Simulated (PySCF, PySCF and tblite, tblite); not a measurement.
# C9H14Al−: conformers and averaged spectra, part 2 of 4

PySCF and tblite. Atoms count from 0. Earlier steps stand in the parts before.

## 5. GFN2-xTB relaxation, conformer 4

What the job is given:

```
{"job": {"xc": "GFN2-xTB", "basis": "xTB", "kind": "relax"}, "charge": -1, "multiplicity": 1}
C      2.074200    -0.746800    -2.769000
C      1.722300    -0.175100    -1.767400
C      1.320700     0.503400    -0.525200
Al     2.924200     1.012400     0.554700
C      0.299500    -0.332100     0.246200
C      0.677000    -1.502100     0.784100
C     -1.082000     0.239100     0.538100
C     -2.228800    -0.772400     0.530300
C     -2.915300     0.004100    -0.579500
C     -1.757400     0.979300    -0.614400
H      2.359700    -1.241200    -3.656400
H      0.873600     1.484000    -0.809800
H      2.455800     1.380200     2.054500
H      3.936400    -0.233900     0.613200
H      3.647600     2.267800    -0.104800
H      0.013400    -2.071900     1.437000
H      1.679400    -1.895500     0.621500
H     -1.081700     0.836700     1.474700
H     -2.818400    -0.770700     1.478800
H     -1.951600    -1.794000     0.183800
H     -3.867100     0.494100    -0.236000
H     -3.024100    -0.574800    -1.519700
H     -1.209800     0.920800    -1.577200
H     -2.059400     2.008500    -0.345900
```

The log of the run:

```text
step      E/eV     max force
  0    -750.77409    1.980
  1    -750.94020    0.905
  2    -750.99176    2.414
  3    -751.02248    1.730
  4    -751.05198    0.387
  5    -751.06748    0.483
  6    -751.08455    0.781
  7    -751.09404    0.405
  8    -751.09776    0.094
  9    -751.09965    0.149
 10    -751.10161    0.171
 11    -751.10371    0.129
 12    -751.10596    0.108
 13    -751.10783    0.092
 14    -751.10905    0.088
 15    -751.10982    0.066
 16    -751.11041    0.043
 17    -751.11093    0.066
 18    -751.11148    0.069
 19    -751.11213    0.073
 20    -751.11291    0.066
 21    -751.11379    0.063
 22    -751.11469    0.079
 23    -751.11553    0.086
 24    -751.11635    0.087
 25    -751.11725    0.070
 26    -751.11834    0.083
 27    -751.11969    0.087
 28    -751.12129    0.106
 29    -751.12302    0.112
 30    -751.12474    0.106
 31    -751.12630    0.086
 32    -751.12773    0.080
 33    -751.12929    0.104
 34    -751.13121    0.111
 35    -751.13358    0.134
 36    -751.13628    0.113
 37    -751.13916    0.126
 38    -751.14236    0.132
 39    -751.14606    0.171
 40    -751.14983    0.159
 41    -751.15243    0.158
 42    -751.15533    0.160
 43    -751.15840    0.121
 44    -751.16267    0.090
 45    -751.16504    0.120
 46    -751.16715    0.095
 47    -751.16843    0.084
 48    -751.17000    0.078
 49    -751.17145    0.092
 50    -751.17298    0.113
 51    -751.17472    0.094
 52    -751.17681    0.122
 53    -751.17968    0.133
 54    -751.18284    0.167
 55    -751.18582    0.131
 56    -751.18783    0.102
 57    -751.19008    0.088
 58    -751.19207    0.117
 59    -751.19400    0.106
 60    -751.19574    0.126
 61    -751.19755    0.112
 62    -751.19912    0.085
 63    -751.20059    0.091
 64    -751.20212    0.098
 65    -751.20386    0.182
 66    -751.20592    0.152
 67    -751.20776    0.191
 68    -751.20838    0.421
 69    -751.20983    0.073
 70    -751.21075    0.093
 71    -751.21210    0.208
 72    -751.21315    0.177
 73    -751.21414    0.074
 74    -751.21506    0.065
 75    -751.21604    0.149
 76    -751.21712    0.139
 77    -751.21836    0.106
 78    -751.21974    0.068
 79    -751.22102    0.067
 80    -751.22214    0.089
 81    -751.22319    0.091
 82    -751.22436    0.085
 83    -751.22549    0.069
 84    -751.22656    0.071
 85    -751.22755    0.078
 86    -751.22863    0.082
 87    -751.22968    0.082
 88    -751.23057    0.066
 89    -751.23124    0.050
 90    -751.23180    0.043
 91    -751.23226    0.039
 92    -751.23226    0.039
 93    -751.23244    0.036
 94    -751.23271    0.184
 95    -751.23291    0.129
 96    -751.23312    0.052
 97    -751.23341    0.052
 98    -751.23379    0.098
 99    -751.23412    0.083
100    -751.23440    0.035
101    -751.23465    0.043
102    -751.23494    0.081
103    -751.23527    0.081
104    -751.23562    0.047
105    -751.23595    0.046
106    -751.23629    0.058
107    -751.23668    0.073
108    -751.23712    0.059
109    -751.23752    0.039
110    -751.23781    0.037
111    -751.23804    0.038
112    -751.23828    0.043
113    -751.23855    0.048
114    -751.23884    0.037
115    -751.23910    0.037
116    -751.23936    0.033
117    -751.23967    0.041
118    -751.24000    0.040
119    -751.24031    0.037
120    -751.24055    0.036
121    -751.24074    0.038
122    -751.24092    0.036
123    -751.24112    0.033
124    -751.24132    0.035
125    -751.24149    0.032
126    -751.24164    0.025
127    -751.24180    0.027
128    -751.24200    0.035
129    -751.24221    0.041
130    -751.24238    0.029
131    -751.24248    0.020
132    -751.24256    0.019
133    -751.24263    0.025
134    -751.24274    0.030
135    -751.24286    0.038
136    -751.24300    0.033
137    -751.24315    0.024
138    -751.24330    0.028
139    -751.24346    0.029
140    -751.24363    0.035
141    -751.24383    0.034
142    -751.24407    0.038
143    -751.24434    0.040
144    -751.24459    0.030
145    -751.24481    0.033
146    -751.24502    0.032
147    -751.24526    0.035
148    -751.24548    0.034
149    -751.24566    0.025
150    -751.24581    0.024
151    -751.24595    0.025
152    -751.24607    0.024
153    -751.24618    0.022
154    -751.24627    0.018
155    -751.24637    0.023
156    -751.24648    0.032
157    -751.24657    0.052
158    -751.24667    0.040
159    -751.24676    0.032
160    -751.24684    0.019
161    -751.24691    0.017
162    -751.24698    0.017
163    -751.24704    0.020
164    -751.24711    0.020
165    -751.24719    0.019
166    -751.24728    0.027
167    -751.24740    0.033
168    -751.24753    0.034
169    -751.24767    0.025
170    -751.24780    0.023
171    -751.24791    0.025
172    -751.24803    0.031
173    -751.24817    0.028
174    -751.24832    0.026
175    -751.24846    0.030
176    -751.24860    0.031
177    -751.24875    0.029
178    -751.24890    0.030
179    -751.24905    0.024
180    -751.24920    0.027
181    -751.24938    0.031
182    -751.24962    0.034
183    -751.24990    0.036
184    -751.25015    0.031
185    -751.25034    0.029
186    -751.25051    0.029
187    -751.25069    0.033
188    -751.25089    0.030
189    -751.25104    0.026
190    -751.25113    0.021
191    -751.25120    0.017
192    -751.25129    0.019
193    -751.25140    0.025
194    -751.25155    0.033
195    -751.25168    0.032
196    -751.25178    0.022
197    -751.25185    0.016
198    -751.25190    0.017
199    -751.25195    0.019
200    -751.25201    0.020
201    -751.25207    0.015
202    -751.25213    0.018
203    -751.25217    0.014
204    -751.25220    0.013
205    -751.25224    0.014
206    -751.25229    0.023
207    -751.25236    0.029
208    -751.25244    0.024
209    -751.25253    0.020
210    -751.25260    0.015
211    -751.25268    0.020
212    -751.25275    0.019
213    -751.25282    0.020
214    -751.25289    0.020
215    -751.25297    0.020
216    -751.25305    0.021
217    -751.25313    0.020
218    -751.25322    0.021
219    -751.25334    0.023
220    -751.25349    0.029
221    -751.25366    0.052
222    -751.25382    0.111
223    -751.25409    0.041
224    -751.25453    0.098
225    -751.25487    0.063
226    -751.25487    0.105
227    -751.25550    0.038
228    -751.25583    0.031
229    -751.25652    0.110
230    -751.25683    0.074
231    -751.25710    0.042
232    -751.25744    0.037
233    -751.25757    0.032
234    -751.25779    0.029
235    -751.25802    0.037
236    -751.25828    0.039
237    -751.25854    0.038
238    -751.25879    0.039
239    -751.25902    0.049
240    -751.25934    0.042
241    -751.25984    0.052
242    -751.26037    0.047
243    -751.26094    0.049
244    -751.26158    0.057
245    -751.26234    0.072
246    -751.26234    0.116
247    -751.26401    0.086
248    -751.26496    0.049
249    -751.26631    0.058
250    -751.26747    0.080
251    -751.26848    0.070
252    -751.26945    0.062
253    -751.27032    0.059
254    -751.27134    0.063
255    -751.27204    0.055
256    -751.27271    0.052
257    -751.27348    0.062
258    -751.27460    0.091
259    -751.27583    0.084
260    -751.27695    0.056
261    -751.27789    0.061
262    -751.27876    0.070
263    -751.27963    0.074
264    -751.28057    0.054
265    -751.28147    0.057
266    -751.28204    0.049
267    -751.28285    0.053
268    -751.28351    0.047
269    -751.28402    0.044
270    -751.28438    0.045
271    -751.28475    0.047
272    -751.28510    0.036
273    -751.28535    0.029
274    -751.28554    0.052
275    -751.28572    0.060
276    -751.28593    0.047
277    -751.28612    0.027
278    -751.28625    0.023
279    -751.28634    0.033
280    -751.28645    0.040
281    -751.28658    0.034
282    -751.28670    0.025
283    -751.28679    0.024
284    -751.28685    0.017
285    -751.28691    0.039
286    -751.28696    0.031
287    -751.28701    0.021
288    -751.28706    0.020
289    -751.28713    0.018
290    -751.28720    0.018
291    -751.28728    0.023
292    -751.28733    0.022
293    -751.28738    0.016
294    -751.28742    0.014
295    -751.28748    0.015
296    -751.28755    0.020
297    -751.28764    0.024
298    -751.28775    0.023
299    -751.28789    0.028
300    -751.28803    0.030
301    -751.28817    0.023
302    -751.28829    0.021
303    -751.28840    0.021
304    -751.28850    0.019
305    -751.28859    0.017
306    -751.28866    0.017
307    -751.28874    0.016
308    -751.28881    0.019
309    -751.28889    0.020
310    -751.28898    0.021
311    -751.28908    0.021
312    -751.28918    0.024
313    -751.28926    0.020
314    -751.28933    0.019
315    -751.28941    0.023
316    -751.28951    0.025
317    -751.28962    0.028
318    -751.28970    0.023
319    -751.28974    0.016
320    -751.28978    0.014
321    -751.28981    0.016
322    -751.28985    0.017
323    -751.28988    0.012
324    -751.28990    0.013
325    -751.28993    0.012
326    -751.28995    0.011
327    -751.28997    0.012
328    -751.28998    0.012
329    -751.29000    0.008
330    -751.29001    0.008
331    -751.29002    0.006
332    -751.29002    0.006
333    -751.29002    0.006
334    -751.29003    0.006
335    -751.29004    0.007
336    -751.29004    0.005
337    -751.29005    0.005
338    -751.29005    0.004
339    -751.29006    0.005
340    -751.29006    0.006
341    -751.29007    0.005
342    -751.29007    0.006
343    -751.29008    0.005
344    -751.29009    0.006
345    -751.29009    0.005
346    -751.29010    0.005
347    -751.29010    0.005
348    -751.29011    0.005
349    -751.29012    0.009
350    -751.29012    0.033
351    -751.29013    0.008
352    -751.29015    0.014
353    -751.29015    0.015
354    -751.29016    0.009
355    -751.29017    0.008
356    -751.29018    0.011
357    -751.29019    0.012
358    -751.29020    0.009
359    -751.29021    0.006
360    -751.29021    0.008
361    -751.29022    0.008
362    -751.29023    0.007
363    -751.29023    0.007
364    -751.29024    0.005
365    -751.29024    0.004
```

Relaxing gained 0.516 eV and moved the atoms by 1.13 Å on average (rms).

## 6. GFN2-xTB relaxation, conformer 5

What the job is given:

```
{"job": {"xc": "GFN2-xTB", "basis": "xTB", "kind": "relax"}, "charge": -1, "multiplicity": 1}
C     -2.276800     1.820300    -0.329100
C     -1.769200     0.802900    -0.701500
C     -1.118100    -0.450200    -1.133600
Al    -1.886900    -2.051400    -0.217700
C      0.387600    -0.356400    -1.035100
C      1.101400    -0.403500    -2.182000
C      1.170700    -0.245200     0.265800
C      0.423000    -0.021300     1.591100
C      1.112300     1.315600     1.757800
C      1.843400     1.110700     0.448300
H     -2.744500     2.720800    -0.009600
H     -1.446300    -0.602300    -2.190000
H     -2.854400    -1.588300     0.985200
H     -2.708500    -2.935400    -1.260000
H     -0.697000    -2.923500     0.397900
H      2.188700    -0.354200    -2.143100
H      0.629700    -0.485400    -3.147200
H      1.899600    -1.087900     0.370500
H      0.724700    -0.748800     2.376700
H     -0.675300     0.088700     1.532800
H      1.787100     1.347900     2.638100
H      0.394400     2.175000     1.715000
H      1.562000     1.874900    -0.307200
H      2.940500     1.016900     0.584600
```

The log of the run:

```text
step      E/eV     max force
  0    -750.79529    1.833
  1    -750.90723    3.566
  2    -750.98135    2.242
  3    -751.04963    0.615
  4    -751.08192    0.394
  5    -751.11097    0.523
  6    -751.13161    0.257
  7    -751.14150    0.194
  8    -751.14670    0.158
  9    -751.15008    0.185
 10    -751.15320    0.120
 11    -751.15619    0.122
 12    -751.15955    0.143
 13    -751.16327    0.196
 14    -751.16685    0.181
 15    -751.16985    0.118
 16    -751.17225    0.095
 17    -751.17428    0.134
 18    -751.17632    0.156
 19    -751.17834    0.118
 20    -751.18019    0.097
 21    -751.18186    0.084
 22    -751.18334    0.087
 23    -751.18463    0.079
 24    -751.18575    0.071
 25    -751.18679    0.064
 26    -751.18797    0.089
 27    -751.18948    0.109
 28    -751.19119    0.094
 29    -751.19278    0.092
 30    -751.19411    0.077
 31    -751.19533    0.087
 32    -751.19670    0.098
 33    -751.19830    0.094
 34    -751.20002    0.088
 35    -751.20179    0.099
 36    -751.20367    0.115
 37    -751.20557    0.113
 38    -751.20724    0.091
 39    -751.20850    0.093
 40    -751.20958    0.073
 41    -751.21090    0.098
 42    -751.21272    0.132
 43    -751.21483    0.127
 44    -751.21669    0.085
 45    -751.21813    0.076
 46    -751.21940    0.095
 47    -751.22075    0.104
 48    -751.22212    0.085
 49    -751.22342    0.106
 50    -751.22481    0.118
 51    -751.22662    0.107
 52    -751.22893    0.119
 53    -751.23117    0.100
 54    -751.23268    0.079
 55    -751.23366    0.072
 56    -751.23464    0.087
 57    -751.23612    0.115
 58    -751.23824    0.151
 59    -751.24098    0.166
 60    -751.24411    0.166
 61    -751.24759    0.148
 62    -751.25117    0.163
 63    -751.25571    0.347
 64    -751.25864    0.419
 65    -751.26277    0.153
 66    -751.26559    0.224
 67    -751.26775    0.137
 68    -751.27028    0.138
 69    -751.27324    0.119
 70    -751.27551    0.106
 71    -751.27790    0.100
 72    -751.28008    0.105
 73    -751.28205    0.098
 74    -751.28365    0.072
 75    -751.28503    0.074
 76    -751.28639    0.090
 77    -751.28788    0.095
 78    -751.28928    0.084
 79    -751.29045    0.069
 80    -751.29134    0.068
 81    -751.29213    0.075
 82    -751.29291    0.069
 83    -751.29369    0.068
 84    -751.29440    0.064
 85    -751.29506    0.053
 86    -751.29567    0.057
 87    -751.29626    0.053
 88    -751.29680    0.048
 89    -751.29724    0.037
 90    -751.29724    0.037
 91    -751.29740    0.031
 92    -751.29765    0.073
 93    -751.29766    0.151
 94    -751.29782    0.031
 95    -751.29800    0.054
 96    -751.29820    0.094
 97    -751.29833    0.060
 98    -751.29844    0.025
 99    -751.29854    0.047
100    -751.29865    0.063
101    -751.29876    0.047
102    -751.29890    0.030
103    -751.29905    0.046
104    -751.29922    0.061
105    -751.29938    0.049
106    -751.29953    0.027
107    -751.29967    0.038
108    -751.29982    0.057
109    -751.29998    0.049
110    -751.30015    0.030
111    -751.30033    0.037
112    -751.30050    0.048
113    -751.30066    0.041
114    -751.30079    0.022
115    -751.30092    0.027
116    -751.30108    0.049
117    -751.30125    0.052
118    -751.30144    0.032
119    -751.30162    0.031
120    -751.30177    0.037
121    -751.30190    0.039
122    -751.30201    0.023
123    -751.30212    0.016
124    -751.30221    0.026
125    -751.30229    0.027
126    -751.30237    0.018
127    -751.30244    0.019
128    -751.30251    0.020
129    -751.30258    0.025
130    -751.30265    0.021
131    -751.30273    0.020
132    -751.30283    0.025
133    -751.30291    0.029
134    -751.30298    0.021
135    -751.30304    0.019
136    -751.30311    0.020
137    -751.30319    0.031
138    -751.30326    0.028
139    -751.30332    0.014
140    -751.30336    0.014
141    -751.30340    0.019
142    -751.30343    0.019
143    -751.30346    0.011
144    -751.30349    0.011
145    -751.30351    0.012
146    -751.30353    0.012
147    -751.30356    0.012
148    -751.30358    0.012
149    -751.30361    0.013
150    -751.30362    0.013
151    -751.30363    0.008
152    -751.30364    0.007
153    -751.30365    0.009
154    -751.30366    0.009
155    -751.30367    0.009
156    -751.30368    0.008
157    -751.30370    0.009
158    -751.30371    0.013
159    -751.30372    0.008
160    -751.30372    0.013
161    -751.30373    0.005
162    -751.30373    0.011
163    -751.30374    0.011
164    -751.30374    0.008
165    -751.30375    0.006
166    -751.30376    0.008
167    -751.30376    0.006
168    -751.30376    0.004
```

Gain 0.508 eV; displacement 0.50 Å root mean square.

## 7. GFN2-xTB relaxation, conformer 6

What the job is given:

```
{"job": {"xc": "GFN2-xTB", "basis": "xTB", "kind": "relax"}, "charge": -1, "multiplicity": 1}
C      3.568800     1.394600     0.767500
C      2.492300     0.859800     0.707600
C      1.201800     0.244700     0.668500
Al     1.813900    -1.763100     0.380400
C      0.352500     0.687500    -0.448900
C      0.829400     1.027300    -1.648900
C     -1.128300     0.735900    -0.180500
C     -1.731600    -0.336500     0.746300
C     -2.884700    -0.526400    -0.247000
C     -2.085800     0.259800    -1.292800
H      4.531200     1.814000     0.801600
H      0.700200     0.401600     1.633500
H      2.625300    -2.148300     1.728500
H      0.504400    -2.705600     0.186000
H      2.743300    -1.792200    -0.933300
H      0.182600     1.316600    -2.463700
H      1.886700     1.003500    -1.849600
H     -1.394800     1.745300     0.160100
H     -2.007600    -0.019700     1.752600
H     -1.084400    -1.210800     0.802800
H     -3.797500    -0.012000     0.059600
H     -3.130800    -1.555800    -0.505300
H     -1.575200    -0.393500    -1.996700
H     -2.627600     1.031400    -1.841900
```

The log of the run:

```text
step      E/eV     max force
  0    -751.25445    0.128
  1    -751.25506    0.110
  2    -751.25592    0.443
  3    -751.25643    0.286
  4    -751.25689    0.042
  5    -751.25694    0.040
  6    -751.25701    0.027
  7    -751.25705    0.014
  8    -751.25706    0.009
  9    -751.25706    0.008
 10    -751.25707    0.008
 11    -751.25707    0.006
 12    -751.25708    0.007
 13    -751.25708    0.007
 14    -751.25709    0.010
 15    -751.25709    0.008
 16    -751.25710    0.005
 17    -751.25710    0.004
 18    -751.25710    0.007
 19    -751.25711    0.007
 20    -751.25711    0.006
 21    -751.25712    0.007
 22    -751.25712    0.008
 23    -751.25713    0.008
 24    -751.25713    0.006
 25    -751.25714    0.005
 26    -751.25714    0.007
 27    -751.25714    0.007
 28    -751.25715    0.005
 29    -751.25715    0.004
```

Gain 0.003 eV; displacement 0.01 Å root mean square.

[end of part 2 of 4]
